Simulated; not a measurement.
# Cu4Mo: a trial structure relaxed, part 3 of 3

Where does this trial cell of Cu4Mo go when cell and atoms are let free?

DFT PBE, scalar-relativistic, plane waves, PAW. The steps go on from the part before.

### Step 5. Full relaxation

The end of the coarse run is made exact in the group found at a tolerance of 0.06 Å and reduced to its primitive cell.

The input, input.yaml:

```yaml
crystal:
  lattice:
    - [4.6404902269, 0.0, 0.0]
    - [0.0, 4.6404902269, 0.0]
    - [0.0, 0.0, 4.6404902269]
  atoms:
    - { symbol: Cu, position: [0.0, 0.5, 0.5] }
    - { symbol: Cu, position: [0.5, 0.5, 0.0] }
    - { symbol: Cu, position: [0.5, 0.0, 0.5] }
    - { symbol: Cu, position: [0.0, 0.0, 0.0] }
    - { symbol: Mo, position: [0.5, 0.5, 0.5] }
basis:
  ecutwfc: 420
kpoints:
  mp_grid: { grid: [8, 8, 8] }
hamiltonian:
  xc: pbe
scf:
  occupations: { method: gaussian, width: 0.1 }
output:
  forces: true
  stress: true
  eigenvalues: true
  write_density: true
  write_potential: true
  elf: true
  volumetric_format: npy
relax:
  adjacent_minimum: "off"
  f_tol: 0.01
  max_steps: 80
  cell: { stress_tol: 0.05 }
```

On the command line:

```console
dft run input.yaml --threads 1 --pin off --max-ram 2560MiB --backend cpu --events-out ev --progress --plain --runs-dir out
```

Output:

```text
Warning: RAYON_NUM_THREADS=1 ignored (pool sized by the plan → 1); use --threads N
Engine: dft, x86_64-unknown-linux-gnu
Pseudopotentials: kind: paw
Pseudopotential: Cu, paw, valence charge 19, recommended cutoff 420 eV (normal), Cu.paw
Pseudopotential: Mo, paw, valence charge 14, recommended cutoff 420 eV (normal), Mo.paw
Functional definition: PBE
  parameter kappa = 0.804
  parameter beta = 0.06672455060314922
  exchange = pbe_x(kappa = kappa, mu = beta*pi^2/3)
  correlation = pbe_c(beta = beta)
Crystal: 5 atoms, lattice volume = 99.929 Å³
Basis set: ecut = 420 eV, 1935 PW (Γ), exchange–correlation on 64×64×64 points (8 copies of the dense FFT grid, shifted against one another)
Bands: 54, of which v1, the nominal top of the filled ones, is band 45 counted from 1 (44 counted from 0)
Symmetry: 48 space group operations
Space group: Pm-3m (ITA 221), of the structure as read, at distance tolerance 4.6e-5 Å
k-points: 35 of 512
Non-local potential: Cu, projectors of the file, l = 0: 3, l = 1: 2, l = 2: 3, l = 3: 1
Non-local potential: Mo, projectors of the file, l = 0: 3, l = 1: 2, l = 2: 2, l = 3: 1
PAW form: soft (Blöchl's): semilocal exchange-correlation on the pseudo side does not see the compensation charge
PAW one-centre angular grid: Cu, 590 points (default); XC on 64 Gauss nodes
PAW one-centre angular grid: Mo, 590 points (default); XC on 64 Gauss nodes
Initial density: superposition of atomic densities (neutral atoms: chi_scale 0, normalization atom), corrected by the library's trained network
Initial wavefunctions: pseudopotential atomic-orbital guess
Functional: x = pbe(κ = 0.804, μ = 0.2195149727645171), c = pbe(β = 0.06672455060314922)
SCF iter   1: F=—  HF=-31448.353323 eV  |F-HF|=—  |Δ(HF+E_count)|=         —  Δρ=8.11e-3  dr2=9.89e-2  ethr=1.77e-3  ⟨swp⟩=6.0  Hψ=6641  notcnv=0  defer=3
preconditioner: auto → LDOS  [metal: Δε(μ)=0.066 eV  Ē_g=5.947 eV  σ=0.100 eV  W_gap=0.35  n_scr=26 (ndim 8)  ℏωp=26.3 eV  f_vac=0.028  D(μ)=2.76/eV (n_scr^D=18)  β→1.0]
SCF iter   2: F=—  HF=-31448.342300 eV  |F-HF|=—  |Δ(HF+E_count)|=   1.10e-2  Δρ=6.49e-3  dr2=2.46e-2  ethr=1.10e-4  ⟨swp⟩=2.0  Hψ=3263  notcnv=0  defer=68
SCF iter   3: F=—  HF=-31448.350083 eV  |F-HF|=—  |Δ(HF+E_count)|=   7.78e-3  Δρ=1.00e-2  dr2=5.93e-2  ethr=2.74e-5  ⟨swp⟩=2.0  Hψ=3506  notcnv=0  defer=68  recentre
SCF iter   4: F=—  HF=-31448.337865 eV  |F-HF|=—  |Δ(HF+E_count)|=   1.22e-2  Δρ=2.13e-3  dr2=2.71e-3  ethr=2.74e-5  ⟨swp⟩=2.0  Hψ=3740  notcnv=0  defer=22
SCF iter   5: F=—  HF=-31448.337558 eV  |F-HF|=—  |Δ(HF+E_count)|=   3.07e-4  Δρ=7.89e-4  dr2=3.55e-4  ethr=3.02e-6  ⟨swp⟩=2.0  Hψ=2054  notcnv=0  defer=21
SCF iter   6: F=—  HF=-31448.337505 eV  |F-HF|=—  |Δ(HF+E_count)|=   5.23e-5  Δρ=2.54e-4  dr2=4.82e-5  ethr=3.94e-7  ⟨swp⟩=2.0  Hψ=2537  notcnv=0  defer=21
SCF iter   7: F=—  HF=-31448.337528 eV  |F-HF|=—  |Δ(HF+E_count)|=   2.25e-5  Δρ=4.74e-5  dr2=1.49e-6  ethr=5.35e-8  ⟨swp⟩=2.0  Hψ=2044  notcnv=0  defer=21
SCF iter   8: F=—  HF=-31448.337528 eV  |F-HF|=—  |Δ(HF+E_count)|=   2.76e-7  Δρ=1.59e-5  dr2=1.74e-7  ethr=1.65e-9  ⟨swp⟩=2.0  Hψ=2496  notcnv=0  defer=21
SCF iter   9: F=-31448.337528 eV  HF=-31448.337528 eV  |F-HF|=3.97e-10  |Δ(HF+E_count)|=   1.63e-8  Δρ=1.16e-6  dr2=8.91e-10  ethr=1.11e-10  ⟨swp⟩=11.6  Hψ=11634  notcnv=0
SCF 1 converged in 9 iterations: F = -31448.337528 eV  dr2 = 8.91e-10
relax step   1: F+E_penalty+E_count = -31448.33752810 eV  Δ(F+E_penalty+E_count) = +0.000e0 eV  max|allowed force component| = 7.000e-29 eV/Å  Δτ_max = 0.0000 Å  P = +0.234 GPa  Ω = 99.929 Å³  (9 SCF iters, dr2 threshold 1.00e-7 eV, accepted)
Crystal: 5 atoms, lattice volume = 100.166 Å³
Initial density: handed on by an earlier stage of this run
Initial wavefunctions: those handed on with the density
iter 1 solved again at ethr=5.19e-7 eV; its pass at ethr=3.10e-3 eV (dr2=4.67e-4 eV) is discarded
SCF iter   1: F=—  HF=-31448.337728 eV  |F-HF|=—  |Δ(HF+E_count)|=         —  Δρ=7.22e-4  dr2=4.47e-4  ethr=5.19e-7  ⟨swp⟩=2.1  Hψ=6151  notcnv=0
preconditioner: auto → LDOS  [metal: Δε(μ)=0.023 eV  Ē_g=5.924 eV  σ=0.100 eV  W_gap=0.13  n_scr=26 (ndim 8)  ℏωp=26.2 eV  f_vac=0.028  D(μ)=2.70/eV (n_scr^D=18)  β→1.0]
SCF iter   2: F=—  HF=-31448.337820 eV  |F-HF|=—  |Δ(HF+E_count)|=   9.22e-5  Δρ=1.12e-3  dr2=7.15e-4  ethr=4.97e-7  ⟨swp⟩=2.0  Hψ=2952  notcnv=0
SCF iter   3: F=—  HF=-31448.337698 eV  |F-HF|=—  |Δ(HF+E_count)|=   1.23e-4  Δρ=4.37e-4  dr2=1.03e-4  ethr=4.97e-7  ⟨swp⟩=2.0  Hψ=2453  notcnv=0
SCF iter   4: F=—  HF=-31448.337676 eV  |F-HF|=—  |Δ(HF+E_count)|=   2.20e-5  Δρ=7.93e-5  dr2=4.28e-6  ethr=1.15e-7  ⟨swp⟩=2.0  Hψ=2680  notcnv=0
SCF iter   5: F=—  HF=-31448.337675 eV  |F-HF|=—  |Δ(HF+E_count)|=   5.49e-7  Δρ=3.62e-5  dr2=7.66e-7  ethr=4.76e-9  ⟨swp⟩=2.0  Hψ=2966  notcnv=0
SCF iter   6: F=-31448.337675 eV  HF=-31448.337675 eV  |F-HF|=1.09e-7  |Δ(HF+E_count)|=   3.45e-8  Δρ=1.32e-5  dr2=1.13e-7  ethr=1.52e-10  ⟨swp⟩=6.5  Hψ=11453  notcnv=0
SCF 2 converged in 6 iterations: F = -31448.337675 eV  dr2 = 1.13e-7
relax step   2: F+E_penalty+E_count = -31448.33767504 eV  Δ(F+E_penalty+E_count) = -1.469e-4 eV  max|allowed force component| = 1.607e-29 eV/Å  Δτ_max = 0.0000 Å  P = +0.079 GPa  Ω = 100.166 Å³  energy of the carried Pulay correction = -8.345e-5 eV  (6 SCF iters, dr2 threshold 1.36e-7 eV, accepted)
Crystal: 5 atoms, lattice volume = 100.287 Å³
iter 1 solved again at ethr=1.32e-7 eV; its pass at ethr=3.10e-3 eV (dr2=1.19e-4 eV) is discarded
SCF iter   1: F=—  HF=-31448.337662 eV  |F-HF|=—  |Δ(HF+E_count)|=         —  Δρ=3.64e-4  dr2=1.15e-4  ethr=1.32e-7  ⟨swp⟩=2.1  Hψ=6200  notcnv=0
preconditioner: auto → LDOS  [metal: Δε(μ)=0.023 eV  Ē_g=5.915 eV  σ=0.100 eV  W_gap=0.13  n_scr=26 (ndim 8)  ℏωp=26.2 eV  f_vac=0.028  D(μ)=2.70/eV (n_scr^D=18)  β→1.0]
SCF iter   2: F=—  HF=-31448.337683 eV  |F-HF|=—  |Δ(HF+E_count)|=   2.13e-5  Δρ=5.73e-4  dr2=1.86e-4  ethr=1.28e-7  ⟨swp⟩=2.1  Hψ=2867  notcnv=0
SCF iter   3: F=—  HF=-31448.337644 eV  |F-HF|=—  |Δ(HF+E_count)|=   3.89e-5  Δρ=8.69e-5  dr2=3.95e-6  ethr=1.28e-7  ⟨swp⟩=2.0  Hψ=2675  notcnv=0
SCF iter   4: F=—  HF=-31448.337663 eV  |F-HF|=—  |Δ(HF+E_count)|=   1.86e-5  Δρ=2.92e-5  dr2=5.76e-7  ethr=4.39e-9  ⟨swp⟩=2.0  Hψ=2737  notcnv=0
SCF iter   5: F=—  HF=-31448.337663 eV  |F-HF|=—  |Δ(HF+E_count)|=   4.83e-8  Δρ=1.85e-5  dr2=1.95e-7  ethr=6.40e-10  ⟨swp⟩=2.0  Hψ=2970  notcnv=0
SCF iter   6: F=—  HF=-31448.337663 eV  |F-HF|=—  |Δ(HF+E_count)|=   7.76e-9  Δρ=7.38e-6  dr2=3.43e-8  ethr=2.17e-10  ⟨swp⟩=1.0  Hψ=1890  notcnv=0
SCF iter   7: F=-31448.337662 eV  HF=-31448.337662 eV  |F-HF|=1.33e-9  |Δ(HF+E_count)|=   2.47e-9  Δρ=1.36e-6  dr2=1.28e-9  ethr=1.73e-11  ⟨swp⟩=6.9  Hψ=9805  notcnv=0
SCF 3 converged in 7 iterations: F = -31448.337662 eV  dr2 = 1.28e-9
relax step   3: F+E_penalty+E_count = -31448.33766250 eV  Δ(F+E_penalty+E_count) = +1.255e-5 eV  max|allowed force component| = 9.908e-29 eV/Å  Δτ_max = 0.0000 Å  P = +0.000 GPa  Ω = 100.287 Å³  energy of the carried Pulay correction = -1.262e-4 eV  (7 SCF iters, dr2 threshold 1.56e-8 eV, accepted)
Initial wavefunctions: pseudopotential atomic-orbital guess (no wavefunctions were taken with the density)
iter 1 solved again at ethr=1.11e-7 eV; its pass at ethr=3.10e-3 eV (dr2=1.00e-4 eV) is discarded
SCF iter   1: F=—  HF=-31448.337759 eV  |F-HF|=—  |Δ(HF+E_count)|=         —  Δρ=4.91e-5  dr2=5.77e-8  ethr=1.11e-7  ⟨swp⟩=3.2  Hψ=11394  notcnv=0
preconditioner: auto → LDOS  [metal: Δε(μ)=0.023 eV  Ē_g=5.913 eV  σ=0.100 eV  W_gap=0.13  n_scr=26 (ndim 8)  ℏωp=26.2 eV  f_vac=0.028  D(μ)=2.70/eV (n_scr^D=18)  β→1.0]
SCF iter   2: F=—  HF=-31448.337794 eV  |F-HF|=—  |Δ(HF+E_count)|=   3.49e-5  Δρ=1.39e-5  dr2=1.29e-7  ethr=6.41e-11  ⟨swp⟩=2.6  Hψ=3607  notcnv=0
SCF iter   3: F=—  HF=-31448.337794 eV  |F-HF|=—  |Δ(HF+E_count)|=   2.06e-9  Δρ=1.45e-5  dr2=1.22e-7  ethr=6.41e-11  ⟨swp⟩=2.0  Hψ=3386  notcnv=0
SCF iter   4: F=—  HF=-31448.337794 eV  |F-HF|=—  |Δ(HF+E_count)|=   2.52e-8  Δρ=2.98e-6  dr2=5.09e-9  ethr=6.41e-11  ⟨swp⟩=2.0  Hψ=2965  notcnv=0
SCF iter   5: F=—  HF=-31448.337794 eV  |F-HF|=—  |Δ(HF+E_count)|=  8.73e-10  Δρ=1.09e-6  dr2=7.83e-10  ethr=5.66e-12  ⟨swp⟩=2.0  Hψ=2587  notcnv=0
SCF iter   6: F=-31448.337794 eV  HF=-31448.337794 eV  |F-HF|=7.28e-12  |Δ(HF+E_count)|=  1.53e-10  Δρ=1.77e-7  dr2=2.03e-11  ethr=1.00e-12  ⟨swp⟩=4.8  Hψ=8673  notcnv=0
SCF 4 converged in 6 iterations: F = -31448.337794 eV  dr2 = 2.03e-11
relax step   4: F+E_penalty+E_count = -31448.33779410 eV  Δ(F+E_penalty+E_count) = -1.316e-4 eV  max|allowed force component| = 1.441e-28 eV/Å  Δτ_max = 0.0000 Å  P = -0.001 GPa  Ω = 100.287 Å³  stress off target by 6.45e-4 GPa  SCF on the basis re-selected at this cell (its energy is not comparable with the rows above)  (6 SCF iters)
basis re-selected at this cell: Δ(F+E_penalty+E_count) = -1.316e-4 eV, ΔP = -0.001 GPa vs the last step (what re-selecting the basis moved, of the pressure what is left beyond the Pulay correction that the steps carried, after the strain that the cell walked since its last selection, with what the two solves' SCF thresholds leave and, on support functions, any second-order correction that the steps lacked; it is no measure of the basis error at this ecutwfc). This SCF's stress stands 6.45e-4 GPa from its target on what of the cell is left free (relax.cell.stress_tol is 5.00e-2 GPa) and its largest allowed force component is 1.44e-28 eV/Å (relax.f_tol is 1.00e-2 eV/Å): within both
SCF converged after 6 iterations
Free energy (F): -31448.337794 eV
Harris-Foulkes:  -31448.337794 eV  (|F-HF|=7.28e-12)
Internal energy: -31448.324297 eV  (E = F + TS)
E sigma→0 (E₀):  -31448.331046 eV
Entropy (-TS):   -0.013497 eV (-2.699 meV/atom)
Fermi energy:    9.543779 eV
--- Per-component energies (eV) ---
  E_band       = -2173.989249
  E_kinetic    = 1634.975375
  E_local      = -21894.608629  (includes V_loc(G=0)·N_el)
  E_nonlocal   = 1719.018226
  E_hartree    = 9509.240874
  E_xc         = -531.290649
  E_vxc        = -676.935827  (∫ρ·V_xc dr)
  E_paw        = -9865.787000  (= ΣΔE_a)
  E_vpaw       = -1974.921637  (= ΣTr[D̂ρ^β])
  E_aug_tail   = 0.001394  (compensation charges beyond the density's cutoff)
  E_ewald      = -12019.873888
  E_smearing   = -0.013497  (= −TS)
  E_closure    = 0.000000  (closes the sum)
  Σ components = -31448.337794   (vs F -31448.337794, Δ=0.00e0)
--- Forces (eV/Å), atoms counted from 1 ---
  atom   1  Cu     0.00000000     0.00000000    -0.00000000
  atom   2  Cu     0.00000000    -0.00000000     0.00000000
  atom   3  Cu     0.00000000     0.00000000     0.00000000
  atom   4  Cu     0.00000000    -0.00000000    -0.00000000
  atom   5  Mo     0.00000000     0.00000000    -0.00000000
  max |Σ_I F_I| component: 4.58e-28 eV/Å
--- Stress (GPa, compression-positive) ---
       -0.000645      -0.000000       0.000000
       -0.000000      -0.000645      -0.000000
        0.000000      -0.000000      -0.000645
  P = ⅓ Tr σ = -0.0006 GPa (-0.006 kbar)
--- Band table (eV; the first three rows and the last of 35) ---
  k-point 0: bands = ["-103.2093", "-103.2089", "-103.2089", "-101.8479", "-60.9270", "-60.9270", "-60.9270", "-60.4040", "-60.4040", "-60.4040", "-60.4037", "-60.4037", "-60.4037", "-59.2608", "-59.2608", "-59.2608", "-51.1667", "-25.3404", "-25.3404", "-25.3404", "3.3396", "4.7446", "4.7446", "5.2808", "5.2808", "5.2808", "5.8666", "6.6113", "6.6113", "6.9211", "6.9211", "6.9211", "7.0128", "7.0128", "7.0128", "7.3570", "7.9283", "7.9283", "8.0950", "8.0950", "8.0950", "9.0862", "9.0862", "10.6434", "10.6434", "10.6434", "10.7934", "10.7934", "10.7934", "12.0612", "15.7109", "15.7109", "16.8237", "16.8237"]
  k-point 1: bands = ["-103.2093", "-103.2090", "-103.2090", "-101.8480", "-60.9272", "-60.9270", "-60.9270", "-60.4040", "-60.4040", "-60.4040", "-60.4037", "-60.4037", "-60.4037", "-59.2608", "-59.2608", "-59.2608", "-51.1662", "-25.3443", "-25.3405", "-25.3405", "3.4535", "4.7505", "4.8521", "5.2881", "5.3312", "5.3312", "5.8908", "6.6117", "6.6441", "6.8761", "6.8761", "6.9212", "7.0065", "7.0179", "7.0179", "7.3429", "7.9022", "7.9337", "8.0618", "8.0618", "8.0944", "8.8449", "9.0653", "10.1534", "10.3383", "10.3383", "10.7895", "11.1797", "11.1797", "12.5398", "15.4912", "15.8666", "16.6776", "16.6776"]
  k-point 2: bands = ["-103.2092", "-103.2090", "-103.2090", "-101.8479", "-60.9276", "-60.9270", "-60.9270", "-60.4040", "-60.4040", "-60.4040", "-60.4037", "-60.4037", "-60.4037", "-59.2608", "-59.2608", "-59.2608", "-51.1649", "-25.3538", "-25.3407", "-25.3407", "3.7603", "4.7646", "5.1404", "5.3060", "5.4704", "5.4704", "5.9823", "6.5939", "6.7334", "6.7462", "6.7462", "6.9212", "6.9911", "7.0317", "7.0317", "7.3004", "7.7258", "7.9481", "7.9904", "7.9904", "8.0930", "8.2813", "9.0110", "9.6049", "10.0315", "10.0315", "10.7802", "11.7353", "11.7353", "12.8105", "15.0477", "15.8963", "15.8963", "15.9309"]
  k-point 34: bands = ["-103.2090", "-103.2090", "-103.2090", "-101.8479", "-60.9340", "-60.9252", "-60.9252", "-60.4050", "-60.4050", "-60.4050", "-60.4028", "-60.4028", "-60.4028", "-59.2608", "-59.2608", "-59.2608", "-51.1558", "-25.3682", "-25.3682", "-25.3682", "5.9774", "5.9774", "5.9774", "6.3718", "6.4845", "6.4845", "6.4845", "6.5557", "6.5557", "6.5557", "7.1465", "7.1465", "7.2089", "7.2089", "7.2089", "7.4909", "7.4909", "7.4909", "7.7951", "7.7951", "7.7951", "8.0817", "8.0817", "8.4726", "8.4726", "8.4976", "9.7212", "9.7212", "9.7212", "10.3119", "12.3690", "12.3690", "12.3690", "21.6281"]
--- Relaxed structure (3 steps of the walk, 3 accepted, 1 SCFs on fresh bases) ---
  F+E_penalty+E_count = -31448.33779410 eV   max|allowed force component| = 1.441e-28 eV/Å   (the final SCF, on the basis selected at the relaxed cell)
  cell:  # Å, volume = 100.2870 Å³
    - [4.646024298939259, 3.0654384948163503e-33, 5.216060266048763e-35]
    - [3.0654384948163503e-33, 4.646024298939259, 8.024708101613484e-36]
    - [2.0061770254033702e-35, 8.024708101613484e-36, 4.646024298939259]
  atoms:
    - { symbol: Cu, position: [-3.026240436532756e-37, 0.49999999999999994, 0.49999999999999994] }
    - { symbol: Cu, position: [0.49999999999999994, 0.49999999999999994, -5.404000744795642e-39] }
    - { symbol: Cu, position: [0.49999999999999994, 5.404000780771657e-38, 0.49999999999999994] }
    - { symbol: Cu, position: [7.565601090453959e-38, -3.5126005083246075e-37, 3.512600509280852e-38] }
    - { symbol: Mo, position: [0.49999999999999994, 0.49999999999999994, 0.49999999999999994] }
```

Run time: 98 s. Hardware: 1 thread of Intel Xeon at 2.50GHz (Skylake/Cascade Lake), shared host; peak memory 0.49 GiB.

Step by step:

| step | E - E(step 1) (eV/cell) | largest force component (eV/Å) | pressure (GPa) | volume (Å³) |
| --- | --- | --- | --- | --- |
| 1 | 0.0000 | 0.0000 | 0.23 | 99.93 |
| 2 | -0.0001 | 0.0000 | 0.08 | 100.17 |
| 3 | -0.0001 | 0.0000 | 0.00 | 100.29 |
| 4 | -0.0003 | 0.0000 | 0.00 | 100.29 |

Step 1 is the start. Step 4 repeats the geometry before it on a plane-wave basis chosen anew for that cell, so its energy need not be comparable with the rows above.

|  | before | after | change |
| --- | --- | --- | --- |
| a (Å) | 4.640 | 4.646 | +0.1 % |
| b (Å) | 4.640 | 4.646 | +0.1 % |
| c (Å) | 4.640 | 4.646 | +0.1 % |
| volume (Å³/atom) | 19.99 | 20.06 | +0.4 % |
| shortest distance (Å) | 2.320 | 2.323 | +0.1 % |
| space group (0.01 Å) | Pm-3m | Pm-3m | same |

The run keeps the 48 symmetry operations of the start, so it could not have lowered the symmetry.

Density in a lattice plane of the grid's cell (edges 4.65 and 4.65 Å, at 0.500 of the third edge), which holds Cu and Mo.

Ten even steps from '0' (0.01 e/Å³) to '9' (70.00 e/Å³):
```
000000000014641000000000
000000000001110000000000
000000000000000000000000
000000000000000000000000
000000000000000000000000
000000000000000000000000
000000000000000000000000
110000000000000000000001
641000000000000000000014
962000000000000000000026
641000000000000000000014
110000000000000000000001
000000000000000000000000
000000000000000000000000
000000000000000000000000
000000000000000000000000
000000000000000000000000
000000000001110000000000
000000000014641000000000
000000000026962000000000
```
Columns run along the first of these edges and rows up along the second, over one cell in 24 and 20 even steps from the bottom left corner. Atoms in the plane (fractional): Cu at (1.00, 0.50), Cu at (0.50, 1.00), Mo at (0.50, 0.50).

ELF in the same plane.

Ten even steps from ' ' (0.08) to '@' (0.93):
```
        ..........::==##%%##==::..........      
        ............::--==--::............      
      ......................................    
............::::::::..........::::::::..........
........::::::::::::::::::::::::::::::::::......
..........::::....::--++++++--::....::::........
..........::::....--++######++--....::::........
==--::....::::::--++##########++--::::::....::--
%%##==......::==**####++==++####**==::......==##
@@@@++::....::++##%%##==::==##%%##++::....::++@@
%%##==......::==**####++==++####**==::......==##
==--::....::::::--++##########++--::::::....::--
..........::::....--++######++--....::::........
..........::::....::--++++++--::....::::........
........::::::::::::::::::::::::::::::::::......
............::::::::..........::::::::..........
      ......................................    
        ............::--==--::............      
        ..........::==##%%##==::..........      
        ..........::++@@@@@@++::..........      
```
Columns run along the first of these edges and rows up along the second, over one cell in 24 and 20 even steps from the bottom left corner. Atoms in the plane (fractional): Cu at (1.00, 0.50), Cu at (0.50, 1.00), Mo at (0.50, 0.50).

Both are smooth fields of the valence electrons: close to the nuclei they are not physical.

### Step 6. Summary of results

What follows sums up all 3 parts. Changes of volume or cell count from the first structure of part 1.

| quantity | value |
| --- | --- |
| symmetry at the end (tolerance 0.05 Å) | space group Pm-3m (No. 221) |
| conventional cell | a = 4.646 Å, b = 4.646 Å, c = 4.646 Å, α = 90.00°, β = 90.00°, γ = 90.00° |
| volume | 20.06 Å³/atom |
| energy over the elements | +1.68 eV/atom |
| gap on the mesh | none (metal) |

What this shows: The space group Pm-3m (No. 221) is kept, and the volume per atom grows by 62.8 % from the first guess. With a positive formation energy it can't be a ground state. No finished test with a distortion of lower symmetry is shown, so the end may be a saddle point. Other magnetic orders were not searched.
